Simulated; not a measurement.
# Monolayer TeWSe (1H type, a generated structure): relaxation and tunnelling images

Aim: relax monolayer TeWSe (1H type, a generated structure), then simulate its STM images at several biases.

Program: an electronic-structure code. Level of theory: DFT PBE+D3(BJ), scalar-relativistic, plane waves, PAW. These are calculated values, not measurements.

**1. The structure to begin with**

Symmetry: P3m1, No. 156, trigonal system. Conventional cell: a = 3.755 Å, b = 3.755 Å, c = 20.525 Å, α = 90.00°, β = 90.00°, γ = 120.00°. W (site symmetry 3m) is surrounded by 3 Se at 2.79 Å and 3 Te at 2.79 Å. Se (site symmetry 3m) is surrounded by 3 W at 2.79 Å. Around Te (site symmetry 3m) lie 3 W at 2.79 Å.

Structure file:

```cif
data_structure
_symmetry_space_group_name_H-M 'P3m1'
_symmetry_Int_Tables_number 156
_cell_length_a 3.7552
_cell_length_b 3.7552
_cell_length_c 20.5255
_cell_angle_alpha 90.000
_cell_angle_beta 90.000
_cell_angle_gamma 120.000
_cell_volume 250.67
loop_
_atom_site_label
_atom_site_type_symbol
_atom_site_symmetry_multiplicity
_atom_site_Wyckoff_symbol
_atom_site_fract_x
_atom_site_fract_y
_atom_site_fract_z
_atom_site_occupancy
W1 W 1 a 0.00000 0.00000 0.50000 1
Se1 Se 1 b 0.33333 0.66667 0.58588 1
Te1 Te 1 b 0.33333 0.66667 0.41412 1
```

Free-standing sheet.

**2. Relaxing the sheet and its cell in the plane**

Contents of input.yaml:

```yaml
crystal:
  lattice:
    - [3.75523472, 0.0, 0.0]
    - [-1.87761736, 3.25212866, 0.0]
    - [0.0, 0.0, 20.5254961357]
  atoms:
    - { symbol: W, position: [0.0, 0.0, 0.5] }
    - { symbol: Se, position: [0.33333333, 0.66666667, 0.5858808994] }
    - { symbol: Te, position: [0.33333333, 0.66666667, 0.4141191006] }
basis:
  ecutwfc: 420
  fft_grid_basis: typed
kpoints:
  mp_grid: { grid: [12, 12, 1] }
hamiltonian:
  xc: pbe
  dispersion: d3bj
scf:
  occupations: { method: gaussian, width: 0.05 }
output:
  forces: true
  eigenvalues: true
  stress: true
efield:
  axis: 3
  dipole_correction: true
  ramp_width: 0.04
relax:
  adjacent_minimum: "off"
  f_tol: 0.02
  max_steps: 60
  cell: { fix: [c, alpha, beta], stress_tol: 0.05 }
```

Started as:

```bash
> dft run input.yaml --threads 1 --pin off --max-ram 2211MiB --backend cpu --events-out ev --progress --plain --runs-dir out
```

Standard output:

```text
Warning: RAYON_NUM_THREADS=1 ignored (pool sized by the plan → 1); use --threads N
Engine: dft, aarch64-unknown-linux-gnu
Pseudopotentials: kind: paw
Pseudopotential: W, paw, valence charge 14, recommended cutoff 420 eV (normal), W.paw
Pseudopotential: Se, paw, valence charge 16, recommended cutoff 420 eV (normal), Se.paw
Pseudopotential: Te, paw, valence charge 16, recommended cutoff 420 eV (normal), Te.paw
Functional definition: PBE
  parameter kappa = 0.804
  parameter beta = 0.06672455060314922
  exchange = pbe_x(kappa = kappa, mu = beta*pi^2/3)
  correlation = pbe_c(beta = beta)
Crystal: 3 atoms, lattice volume = 250.668 Å³
Basis set: ecut = 420 eV, 4905 PW (Γ), exchange–correlation on 54×54×288 points (8 copies of the dense FFT grid, shifted against one another)
Bands: 28, of which v1, the nominal top of the filled ones, is band 23 counted from 1 (22 counted from 0)
Symmetry: 6 space group operations
Space group: P3m1 (ITA 156), of the structure as read, at distance tolerance 6.3e-5 Å
k-points: 19 of 144 (time reversal used)
Non-local potential: W, projectors of the file, l = 0: 3, l = 1: 2, l = 2: 2, l = 3: 1
Non-local potential: Se, projectors of the file, l = 0: 2, l = 1: 2, l = 2: 3, l = 3: 1
Non-local potential: Te, projectors of the file, l = 0: 2, l = 1: 2, l = 2: 2, l = 3: 2
PAW form: soft (Blöchl's): semilocal exchange-correlation on the pseudo side does not see the compensation charge
PAW one-centre angular grid: W, 590 points (default); XC on 64 Gauss nodes
PAW one-centre angular grid: Se, 590 points (default); XC on 64 Gauss nodes
PAW one-centre angular grid: Te, 590 points (default); XC on 64 Gauss nodes
Initial density: superposition of atomic densities (neutral atoms: chi_scale 0, normalization atom), corrected by the library's trained network
Initial wavefunctions: pseudopotential atomic-orbital guess
Functional: x = pbe(κ = 0.804, μ = 0.2195149727645171), c = pbe(β = 0.06672455060314922)
SCF iter   1: F=—  HF=-22834.827945 eV  |F-HF|=—  |Δ(HF+E_count)|=         —  Δρ=2.40e-3  dr2=1.38e-2  ethr=1.77e-3  p=-0.038 e·Å  D=-2.77e-2 V/Å  ΔV_dip=0.57 eV  dr2_dipole=7.47e-4  V_vac-E_F(+/−)=5.16/4.59 eV  ⟨swp⟩=9.1  Hψ=2606  notcnv=0
efield: sawtooth ramp at fractional position 0.9800 (placed from the atoms, in the widest stretch of the axis that holds none; the zero of the levels goes with the place), width 0.0400; the density the first Hamiltonian is built on has a dipole p = -0.038 e·Å; the dipole correction subtracts the counter field D = -2.77e-2 V/Å, which shifts the + side's vacuum level by +0.57 eV against the − side's; the planar-averaged density in the ramp window peaks in size at 8.6e-6 e/Å³
preconditioner: auto → Resta (q_TF=auto, 2.057 Å⁻¹)  ε∞=3.0  [insulator: Δε(μ)=0.684 eV  Ē_g=7.016 eV  σ=0.050 eV  W_gap=1.00  n_scr=42 (ndim 8)  ℏωp=10.0 eV  f_vac=0.657  D(μ)=0.00/eV (n_scr^D=0)  ε∞_Penn≈3.0  vacuum switching on, ρ_ref=3.6e-3 e/Å³]
SCF iter   2: F=—  HF=-22834.835051 eV  |F-HF|=—  |Δ(HF+E_count)|=   7.11e-3  Δρ=1.59e-3  dr2=1.24e-2  ethr=3.00e-5  p=-0.031 e·Å  D=-2.27e-2 V/Å  ΔV_dip=0.47 eV  dr2_dipole=1.74e-3  V_vac-E_F(+/−)=5.01/4.54 eV  ⟨swp⟩=2.0  Hψ=922  notcnv=0  defer=19
SCF iter   3: F=—  HF=-22834.835177 eV  |F-HF|=—  |Δ(HF+E_count)|=   1.27e-4  Δρ=9.97e-4  dr2=2.37e-3  ethr=2.69e-5  p=-0.039 e·Å  D=-2.79e-2 V/Å  ΔV_dip=0.57 eV  dr2_dipole=1.84e-4  V_vac-E_F(+/−)=5.09/4.52 eV  ⟨swp⟩=2.0  Hψ=648  notcnv=0  defer=19
SCF iter   4: F=—  HF=-22834.836596 eV  |F-HF|=—  |Δ(HF+E_count)|=   1.42e-3  Δρ=3.62e-4  dr2=3.97e-4  ethr=5.15e-6  p=-0.037 e·Å  D=-2.70e-2 V/Å  ΔV_dip=0.55 eV  dr2_dipole=2.59e-6  V_vac-E_F(+/−)=5.04/4.49 eV  ⟨swp⟩=2.0  Hψ=638  notcnv=0  defer=19
SCF iter   5: F=—  HF=-22834.836706 eV  |F-HF|=—  |Δ(HF+E_count)|=   1.10e-4  Δρ=8.30e-5  dr2=4.70e-5  ethr=8.64e-7  p=-0.038 e·Å  D=-2.76e-2 V/Å  ΔV_dip=0.57 eV  dr2_dipole=7.20e-6  V_vac-E_F(+/−)=5.03/4.46 eV  ⟨swp⟩=2.0  Hψ=666  notcnv=0  defer=19
SCF iter   6: F=—  HF=-22834.836783 eV  |F-HF|=—  |Δ(HF+E_count)|=   7.69e-5  Δρ=3.74e-5  dr2=6.06e-6  ethr=1.02e-7  p=-0.038 e·Å  D=-2.73e-2 V/Å  ΔV_dip=0.56 eV  dr2_dipole=4.47e-8  V_vac-E_F(+/−)=5.02/4.46 eV  ⟨swp⟩=2.0  Hψ=661  notcnv=0  defer=19
SCF iter   7: F=—  HF=-22834.836786 eV  |F-HF|=—  |Δ(HF+E_count)|=   3.38e-6  Δρ=9.85e-6  dr2=4.35e-7  ethr=1.32e-8  p=-0.038 e·Å  D=-2.73e-2 V/Å  ΔV_dip=0.56 eV  dr2_dipole=8.69e-10  V_vac-E_F(+/−)=5.02/4.46 eV  ⟨swp⟩=2.0  Hψ=665  notcnv=0  defer=19
SCF iter   8: F=-22834.836787 eV  HF=-22834.836787 eV  |F-HF|=1.18e-8  |Δ(HF+E_count)|=   3.59e-7  Δρ=2.66e-6  dr2=3.91e-8  ethr=2.17e-10  p=-0.038 e·Å  D=-2.73e-2 V/Å  ΔV_dip=0.56 eV  dr2_dipole=9.88e-10  V_vac-E_F(+/−)=5.01/4.45 eV  ⟨swp⟩=11.9  Hψ=2412  notcnv=0
WARN: dispersion: an atom stands within reach of a switch of its C6 between two reference coordination numbers of its element: through that C6 alone, e_disp changes by 0.025 eV or more while the distances to its neighbours run over a stretch of 0.05 Å that contains this geometry (sites counted from 0 in the run's list of atoms or, in a supercell that it derives, in that cell's: here a list of 3) — site 0 (W): coordination number 6.146 (about 5.85 to 6.44 with every neighbour 0.05 Å farther or nearer), switch near 6.422 between the references 1.929 (weight 1.00) and 10.915 (weight 0.00), e_disp changing by some 0.08 eV. This is how the published method behaves, and the energy and the forces stay consistent. Where you compare this geometry's total energy with another's, compare their components.e_disp too, and, where the geometries are yours to choose, keep both on one side of the switch, which a site's coordination number tells: a relaxation that ends in reach of it can search the other side under relax.adjacent_minimum: search, except where no move that the cell, the constraints and the symmetry allow carries the atom there
SCF 1 converged in 8 iterations: F = -22834.836787 eV  dr2 = 3.91e-8
relax step   1: F+E_penalty+E_count = -22834.83678659 eV  Δ(F+E_penalty+E_count) = +0.000e0 eV  max|allowed force component| = 2.420e0 eV/Å  Δτ_max = 0.0000 Å  P = -4.653 GPa  Ω = 250.668 Å³  fix = [c, alpha, beta]  reactions: c -3.418 GPa  (8 SCF iters, dr2 threshold 1.00e-7 eV, accepted)
[... from here on, the SCF cycles and remarks between the steps are left out ...]
relax step   2: F+E_penalty+E_count = -22835.30950924 eV  Δ(F+E_penalty+E_count) = -4.727e-1 eV  max|allowed force component| = 1.152e0 eV/Å  Δτ_max = 0.1958 Å  P = -1.701 GPa  Ω = 238.719 Å³  energy of the carried Pulay correction = +5.699e-4 eV  fix = [c, alpha, beta]  reactions: c +1.159 GPa  (9 SCF iters, dr2 threshold 3.00e-7 eV, accepted)
relax step   3: F+E_penalty+E_count = -22835.73622743 eV  Δ(F+E_penalty+E_count) = -4.267e-1 eV  max|allowed force component| = 3.014e-1 eV/Å  Δτ_max = 0.1068 Å  P = -0.656 GPa  Ω = 215.518 Å³  energy of the carried Pulay correction = +1.760e-3 eV  fix = [c, alpha, beta]  reactions: c +0.487 GPa  (10 SCF iters, dr2 threshold 3.00e-7 eV, accepted)
relax step   4: F+E_penalty+E_count = -22835.75130386 eV  Δ(F+E_penalty+E_count) = -1.508e-2 eV  max|allowed force component| = 1.027e0 eV/Å  Δτ_max = 0.0955 Å  P = +0.174 GPa  Ω = 199.980 Å³  energy of the carried Pulay correction = +2.626e-3 eV  fix = [c, alpha, beta]  reactions: c -0.650 GPa  (9 SCF iters, dr2 threshold 3.00e-7 eV, accepted)
relax step   5: F+E_penalty+E_count = -22835.78792075 eV  Δ(F+E_penalty+E_count) = -3.662e-2 eV  max|allowed force component| = 1.386e-1 eV/Å  Δτ_max = 0.0468 Å  P = -0.007 GPa  Ω = 204.849 Å³  energy of the carried Pulay correction = +2.348e-3 eV  fix = [c, alpha, beta]  reactions: c -0.044 GPa  (10 SCF iters, dr2 threshold 3.00e-7 eV, accepted)
relax step   6: F+E_penalty+E_count = -22835.78829044 eV  Δ(F+E_penalty+E_count) = -3.697e-4 eV  max|allowed force component| = 1.972e-2 eV/Å  Δτ_max = 0.0044 Å  P = -0.003 GPa  Ω = 205.137 Å³  energy of the carried Pulay correction = +2.332e-3 eV  fix = [c, alpha, beta]  reactions: c +0.014 GPa  (6 SCF iters, dr2 threshold 3.00e-7 eV, accepted)
relax step   7: F+E_penalty+E_count = -22835.78642681 eV  Δ(F+E_penalty+E_count) = +1.864e-3 eV  max|allowed force component| = 1.957e-2 eV/Å  Δτ_max = 0.0000 Å  P = -0.006 GPa  Ω = 205.137 Å³  fix = [c, alpha, beta]  reactions: c +0.014 GPa  stress off target by 1.58e-2 GPa on what of the cell is left free  SCF on the basis re-selected at this cell (its energy is not comparable with the rows above)  (9 SCF iters)
basis re-selected at this cell: Δ(F+E_penalty+E_count) = +1.864e-3 eV, ΔP = -0.003 GPa vs the last step (what re-selecting the basis moved, of the pressure what is left beyond the Pulay correction that the steps carried, after the strain that the cell walked since its last selection, with what the two solves' SCF thresholds leave and, on support functions, any second-order correction that the steps lacked; it is no measure of the basis error at this ecutwfc). The dense FFT grid was sized anew with the basis: this SCF ran on 24×24×144 points, the steps before it on 27×27×144, so part of this shift can come from that change (see relax.cell in the input reference). This SCF's stress stands 1.58e-2 GPa from its target on what of the cell is left free (relax.cell.stress_tol is 5.00e-2 GPa) and its largest allowed force component is 1.96e-2 eV/Å (relax.f_tol is 2.00e-2 eV/Å): within both
SCF converged after 9 iterations
Free energy (F): -22835.786427 eV
Harris-Foulkes:  -22835.786427 eV  (|F-HF|=2.55e-11)
Internal energy: -22835.786427 eV  (E = F + TS)
E sigma→0 (E₀):  -22835.786427 eV
Fermi energy:    1.661059 eV
Dipole field:    D = -0.034002 V/Å  (p = -0.038547 e·Å, saw-weighted, corrected)
Work function:   Φ+ = 4.5130 eV   Φ− = 3.8151 eV
Levels:          The Fermi level and band energies are counted from a zero that moves with the ramp; work functions are not
--- Per-component energies (eV) ---
  E_band       = -1262.245508
  E_kinetic    = 751.029969
  E_local      = -39844.883233  (includes V_loc(G=0)·N_el)
  E_nonlocal   = -903.962744
  E_hartree    = 19732.545509
  E_xc         = -495.952478
  E_vxc        = -441.868175  (∫ρ·V_xc dr)
  E_paw        = -15137.150344  (= ΣΔE_a)
  E_vpaw       = -287.647223  (= ΣTr[D̂ρ^β])
  E_aug_tail   = -0.000839  (compensation charges beyond the density's cutoff)
  E_efield     = 0.000655  (sawtooth field / dipole correction)
  E_vefield    = -0.004382  (∫n·V_field dr)
  E_ewald      = 13063.678966
  E_disp       = -1.091887  (pairwise vdW)
  E_smearing   = -0.000000  (= −TS)
  E_closure    = -0.000000  (closes the sum)
  Σ components = -22835.786427   (vs F -22835.786427, Δ=0.00e0)
--- Forces (eV/Å), atoms counted from 1 ---
  atom   1  W      0.00000000     0.00000000    -0.01956594
  atom   2  Se     0.00000000    -0.00000000     0.01797726
  atom   3  Te    -0.00000000    -0.00000000     0.00159033
  max |Σ_I F_I| component: 1.65e-6 eV/Å
--- Stress (GPa, compression-positive) ---
       -0.015786       0.000000       0.000000
        0.000000      -0.015786      -0.000000
        0.000000      -0.000000       0.013903
  P = ⅓ Tr σ = -0.0059 GPa (-0.059 kbar)
--- Band table (eV; the first three rows and the last of 19) ---
  k-point 0: bands = ["-72.9168", "-46.5058", "-46.5058", "-46.4745", "-46.4745", "-46.4604", "-37.2012", "-37.1066", "-37.1066", "-35.7386", "-35.7386", "-35.6667", "-35.6667", "-35.6649", "-13.1721", "-11.7101", "-4.9848", "-1.4096", "-1.2237", "-1.2237", "0.1417", "0.1417", "0.6428", "3.8472", "3.8472", "4.6551", "4.6551", "4.7586"]
[... 3 lines left out ...]
--- Relaxed structure (6 steps of the walk, 6 accepted, 1 SCFs on fresh bases) ---
  F+E_penalty+E_count = -22835.78642681 eV   max|allowed force component| = 1.957e-2 eV/Å   (the final SCF, on the basis selected at the relaxed cell)
  cell:  # Å, volume = 205.1365 Å³
    - [3.3971077853250584, 0.0, -1.400537110347118e-79]
    - [-1.6985538926625292, 2.9419816414853943, -1.0236551915687356e-79]
    - [-7.655105795111864e-79, -1.0880378323183485e-78, 20.5254961357]
  atoms:
    - { symbol: W, position: [-3.4532677172422713e-17, -2.467162295326583e-17, 0.5040781737787028] }
    - { symbol: Se, position: [0.33333333333333337, 0.6666666666666666, 0.583489363800353] }
    - { symbol: Te, position: [0.33333333333333337, 0.6666666666666666, 0.4124324624209441] }
```

Wall time 3 min (1 thread of Arm Neoverse N1, shared host); peak memory 0.5 GiB.

Step by step:

| step | energy from step 1 (eV/cell) | largest force component (eV/Å) |
| --- | --- | --- |
| 1 | 0.0000 | 2.4203 |
| 2 | -0.4727 | 1.1520 |
| 3 | -0.8994 | 0.3014 |
| 4 | -0.9145 | 1.0272 |
| 5 | -0.9511 | 0.1386 |
| 6 | -0.9515 | 0.0197 |
| 7 | -0.9496 | 0.0196 |

Step 1 is the start. Step 7 repeats the geometry before it on a plane-wave basis chosen anew for that cell, so its energy need not be comparable with the rows above.


|  | before | after | change |
| --- | --- | --- | --- |
| a (Å) | 3.755 | 3.397 | -9.5 % |
| b (Å) | 3.755 | 3.397 | -9.5 % |
| γ (°) | 120.00 | 120.00 | -0.0 % |
| thickness between outer atoms (Å) | 3.525 | 3.511 | -0.4 % |

The cell repeats along c, and a dipole correction in the vacuum removes the field between the copies.

This gives gap on the mesh 1.48 eV; dipole along +c -0.039 e·Å per cell.

**3. The cell for the images**

Clean surface before relaxation. Layers, bottom to top:

| plane | atoms per cell | height over the lowest (Å) |
| --- | --- | --- |
| 1 | Te | 0.00 |
| 2 | W | 1.88 |
| 3 | Se | 3.51 |

(Part 1 of 2 ends here.)
